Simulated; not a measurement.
# Co3Ru: the cost of one run

Method: DFT PBE, scalar-relativistic, plane waves, PAW.

2 further runs of the same task are left out: 1 that didn't finish, 1 set aside as unsound or not needed.

### Step 1. The system as given

The structure is trigonal, space group R-3m (No. 166). The conventional cell has a = 3.986 Å, b = 3.986 Å, c = 10.136 Å, α = 90.00°, β = 90.00°, γ = 120.00°. Co (site symmetry 2/m) is surrounded by 4 Co at 1.99 Å and 2 Ru at 1.99 Å. Ru (site symmetry -3m) is surrounded by 6 Co at 1.99 Å.

Structure file:

```
CELL_PARAMETERS angstrom
1.99304 1.15068 3.37880
-1.99304 1.15068 3.37880
0.00000 -2.30136 3.37880
ATOMIC_POSITIONS crystal
Co 0.50000 0.50000 0.00000
Co 0.00000 0.50000 0.50000
Co 0.50000 0.00000 0.50000
Ru 0.00000 0.00000 0.00000
```

The cell is invented: random cell by space group and Wyckoff sites (R-3m, No. 166). Lengths come from tabulated atomic sizes and are only a guess.

### Step 2. Probe: one point on a coarse mesh

Input file input.yaml:

```yaml
crystal:
  lattice:
    - [1.99303921, 1.15068172, 3.3787985]
    - [-1.99303921, 1.15068172, 3.3787985]
    - [0.0, -2.30136345, 3.3787985]
  atoms:
    - { symbol: Co, position: [0.5, 0.5, 0.0], spin: 3.0 }
    - { symbol: Co, position: [0.0, 0.5, 0.5], spin: 3.0 }
    - { symbol: Co, position: [0.5, 0.0, 0.5], spin: -3.0 }
    - { symbol: Ru, position: [0.0, 0.0, 0.0] }
basis:
  ecutwfc: 420
kpoints:
  mp_grid: { grid: [6, 6, 6] }
hamiltonian:
  xc: pbe
scf:
  occupations: { method: gaussian, width: 0.1 }
  lower_state_search: "off"
output:
  forces: true
  stress: true
  eigenvalues: true
  populations: true
magnetization:
  spin_polarized: true
```

On the command line:

```
dft run input.yaml --threads 1 --pin off --max-ram 2560MiB --backend cpu --events-out ev --progress --plain --runs-dir out
```

**Question.** How long does this run take on 1 thread of Intel Xeon 6975P-C (Granite Rapids), shared host, and how much memory does it need?

About 16 s, with a peak of 0.54 GiB.
